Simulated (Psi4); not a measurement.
# UM06-2X/def2-TZVP run of MnF2 (SMILES [F][Mn][F])

What is the vertical sextet–quartet gap of MnF2 at UM06-2X/def2-TZVP? 

Program for the calculation: Psi4 1.11.

1 further run of the same task is left out (set aside as unsound or not needed).

### Step 1. The system as given

MnF2: 3 atoms, total charge 0, spin state sextet. SMILES: `[F][Mn][F]`. The shape comes from GFN2-xTB, which is rough for such elements, and wasn't checked as a minimum.

Bond lengths: Mn1–F2 1.706 Å, Mn1–F3 1.706 Å. Angles: F2–Mn1–F3 178.7°.

### Step 2. Energy and gradient at UM06-2X/def2-TZVP

Input file job.json:

```json
{
 "schema_name": "qcschema_input",
 "schema_version": 1,
 "molecule": {
  "schema_name": "qcschema_molecule",
  "schema_version": 2,
  "symbols": ["Mn", "F", "F"],
  "geometry": [-0.0206736, -0.01188638, -0.00032125, -0.01918072, -0.03063246, 3.22340034, 0.03985432, 0.04251884, -3.22307908],
  "molecular_charge": 0,
  "molecular_multiplicity": 6,
  "fix_symmetry": "c1"
 },
 "driver": "gradient",
 "model": {
  "method": "m06-2x",
  "basis": "def2-TZVP"
 },
 "keywords": {
  "reference": "uks",
  "puream": true,
  "e_convergence": 1e-09,
  "d_convergence": 1e-08,
  "scf_type": "pk",
  "dft_radial_points": 99,
  "dft_spherical_points": 590,
  "maxiter": 200,
  "scf_properties": ["WIBERG_LOWDIN_INDICES", "MAYER_INDICES", "QUADRUPOLE"]
 }
}
```

Run with:

```
$ psi4 --qcschema job.json -n 1 --memory 1600MB
```

stdout, shortened:

```text
[...]
  Running in c1 symmetry.
[...]
  Nuclear repulsion =  152.151313776089495
[...]
  Multiplicity = 6
[...]
  Nalpha       = 24
  Nbeta        = 19
[...]
    Number of basis functions: 107
[...]
   @UKS iter   1: -1349.87592599407685   -6.71466e-01   1.70181e-02 DIIS/ADIIS
[...]
   @UKS iter  15: -1350.77576866497702   -6.59384e-12   2.43104e-09 DIIS
[...]
   @S^2 Observed:                8.761303721E+00
[...]
    Orbital Energies [Eh]
    ---------------------
    Alpha Occupied:
       1A   -237.275489     2A    -27.955550     3A    -25.190656
       4A    -25.190652     5A    -24.019034     6A    -24.019033
       7A    -24.013888     8A     -3.526668     9A     -2.376614
      10A     -2.376614    11A     -2.375564    12A     -1.275796
      13A     -1.257347    14A     -0.583706    15A     -0.565206
      16A     -0.565189    17A     -0.500090    18A     -0.500090
      19A     -0.492147    20A     -0.492140    21A     -0.485517
      22A     -0.409739    23A     -0.409710    24A     -0.372729
    Alpha Virtual:
      25A      0.002801    26A      0.074330    27A      0.074361
[...]
  @UKS Final Energy: -1350.77576866497702
   => Energetics <=
    Nuclear Repulsion Energy =            152.1513137760894949
    One-Electron Energy =               -2169.2767184024651215
    Two-Electron Energy =                 701.0206605848469508
    DFT Exchange-Correlation Energy =     -34.6710246234483179
    Empirical Dispersion Energy =           0.0000000000000000
    VV10 Nonlocal Energy =                  0.0000000000000000
    Total Energy =                      -1350.7757686649770221
[...]
 Multipole Moments:
 ------------------------------------------------------------------------------------
     Multipole            Electronic (a.u.)      Nuclear  (a.u.)        Total (a.u.)
 ------------------------------------------------------------------------------------
 L = 1.  Multiply by 2.5417464519 to convert [e a0] to [Debye]
 Dipole X            :          0.0526299           -0.0149975            0.0376324
 Dipole Y            :         -0.0007033            0.0002020           -0.0005013
 Dipole Z            :          0.0000000            0.0000000            0.0000000
 Magnitude           :                                                    0.0376357
 L = 2.  Multiply by 1.3450342976 to convert [e a0^2] to [Debye ang]
 Quadrupole XX       :        -16.2277058            0.0479615          -16.1797443
 Quadrupole XY       :         -2.6975905            2.5423019           -0.1552886
[...]
  -Total Gradient:
     Atom            X                  Y                   Z
    ------   -----------------  -----------------  -----------------
       1       -0.000642748258     0.000012166851    -0.000000000000
       2       -0.000511429353    -0.063046754828     0.000000000000
       3        0.001202629436     0.063033964198    -0.000000000000
[...]
```

The result, in JSON:

```text
{
 "driver": "gradient",
 "model": {
  "method": "m06-2x",
  "basis": "def2-TZVP"
 },
 "success": true,
 "return_result": [-0.0006427482578173214, 1.2166850662456633e-05, -1.1096913331568848e-13, -0.0005114293531865334, -0.06304675482800243, 1.9604073971300803e-14, 0.0012026294361505425, 0.06303396419811452, -1.8236701637048604e-14],
 "properties": {
  "calcinfo_nbasis": 107,
  "calcinfo_nmo": 107,
  "calcinfo_nalpha": 24,
  "calcinfo_nbeta": 19,
  "calcinfo_natom": 3,
  "nuclear_repulsion_energy": 152.1513137760895,
  "return_energy": -1350.775768664977,
  "return_gradient": [-0.0006427482578173214, 1.2166850662456633e-05, -1.1096913331568848e-13, -0.0005114293531865334, -0.06304675482800243, 1.9604073971300803e-14, 0.0012026294361505425, 0.06303396419811452, -1.8236701637048604e-14],
  "scf_one_electron_energy": -2169.276718402465,
  "scf_two_electron_energy": 701.020660584847,
  "scf_xc_energy": -34.67102462344832,
  "scf_dipole_moment": [0.037632392598251796, -0.000501305688391504, 3.2144420081148205e-14],
  "scf_total_energy": -1350.775768664977,
  "scf_total_gradient": [-0.0006427482578173214, 1.2166850662456633e-05, -1.1096913331568848e-13, -0.0005114293531865334, -0.06304675482800243, 1.9604073971300803e-14, 0.0012026294361505425, 0.06303396419811452, -1.8236701637048604e-14],
  "scf_iterations": 15
 }
}
```

Wall time 44 s (1 thread of AMD EPYC 9R45 (Zen 5), shared host); peak memory 0.64 GiB.

### Step 3. The quartet at the same level

Input file f2mn.inp:

```
memory 1.6 GB

molecule m {
  0 4
  Mn    -0.010940    -0.006290    -0.000170
  F     -0.010150    -0.016210     1.705750
  F      0.021090     0.022500    -1.705580
  units angstrom
  symmetry c1
}

set {
  reference uks
  puream true
  e_convergence 1e-09
  d_convergence 1e-08
  scf_type pk
  dft_radial_points 99
  dft_spherical_points 590
  maxiter 200
}

result, w = gradient("m06-2x/def2-TZVP", return_wfn=True)
oeprop(w, "QUADRUPOLE", "DIPOLE", "WIBERG_LOWDIN_INDICES", title="M06-2X")
print_variables()
```

Run with:

```
$ psi4 f2mn.inp f2mn.out -n 1
```

f2mn.out, shortened:

```text
[...]
  Running in c1 symmetry.
[...]
  Nuclear repulsion =  152.151313690267244
[...]
  Multiplicity = 4
[...]
  Nalpha       = 23
  Nbeta        = 20
[...]
    Number of basis functions: 107
[...]
   @UKS iter   1: -1349.53001561706151   -3.25556e-01   2.01376e-02 DIIS/ADIIS
[...]
   @UKS iter  53: -1350.68822875908199    2.18279e-11   4.24010e-09 DIIS
[...]
   @S^2 Observed:                3.761650035E+00
[...]
  @UKS Final Energy: -1350.68822875908199
   => Energetics <=
    Nuclear Repulsion Energy =            152.1513136902672443
    One-Electron Energy =               -2170.0935872826839841
    Two-Electron Energy =                 701.9225686166103060
    DFT Exchange-Correlation Energy =     -34.6685237832757238
    Empirical Dispersion Energy =           0.0000000000000000
    VV10 Nonlocal Energy =                  0.0000000000000000
    Total Energy =                      -1350.6882287590822216
[...]
  -Total Gradient:
     Atom            X                  Y                   Z
    ------   -----------------  -----------------  -----------------
       1       -0.000037396716     0.000003508271    -0.000000001057
       2       -0.000616974979    -0.048502282805     0.000000010522
       3        0.000701758787     0.048498131049    -0.000000010366
[...]
 Multipole Moments:
 ------------------------------------------------------------------------------------
     Multipole            Electronic (a.u.)      Nuclear  (a.u.)        Total (a.u.)
 ------------------------------------------------------------------------------------
 L = 1.  Multiply by 2.5417464519 to convert [e a0] to [Debye]
 Dipole X            :          0.0545963           -0.0149975            0.0395988
 Dipole Y            :         -0.0007283            0.0002020           -0.0005262
 Dipole Z            :          0.0000000           -0.0000000            0.0000000
 Magnitude           :                                                    0.0396023
 L = 2.  Multiply by 1.3450342976 to convert [e a0^2] to [Debye ang]
 Quadrupole XX       :        -15.8453989            0.0479615          -15.7974374
 Quadrupole XY       :         -2.7010101            2.5423018           -0.1587083
[...]
```

Run time: 1.8 min. Hardware: 1 thread of AMD EPYC 9R45 (Zen 5), shared host; peak memory 0.64 GiB.

### Step 4. Outcome

At UM06-2X/def2-TZVP:

| quantity | value |
| --- | --- |
| sextet: total energy | -1350.77577 Eh |
| sextet: dipole moment | 0.10 D |
| sextet: HOMO energy (highest over α and β) | -10.14 eV |
| sextet: LUMO energy (lowest over α and β) | -4.07 eV |
| sextet: ⟨S²⟩ | 8.761 |
| sextet: largest force on an atom | 3.242 eV/Å |
| quartet: total energy | -1350.68823 Eh |
| quartet: dipole moment | 0.10 D |
| quartet: HOMO energy (highest over α and β) | -8.30 eV |
| quartet: LUMO energy (lowest over α and β) | -2.92 eV |
| quartet: ⟨S²⟩ | 3.762 |
| quartet: largest force on an atom | 2.494 eV/Å |
| vertical energy of the quartet above the sextet | 2.382 eV |

At this shape the quartet lies 2.38 eV (230 kJ/mol) above the sextet. The largest force (sextet) is 3.24 eV/Å: the shape isn't a stationary point for this species at this level.
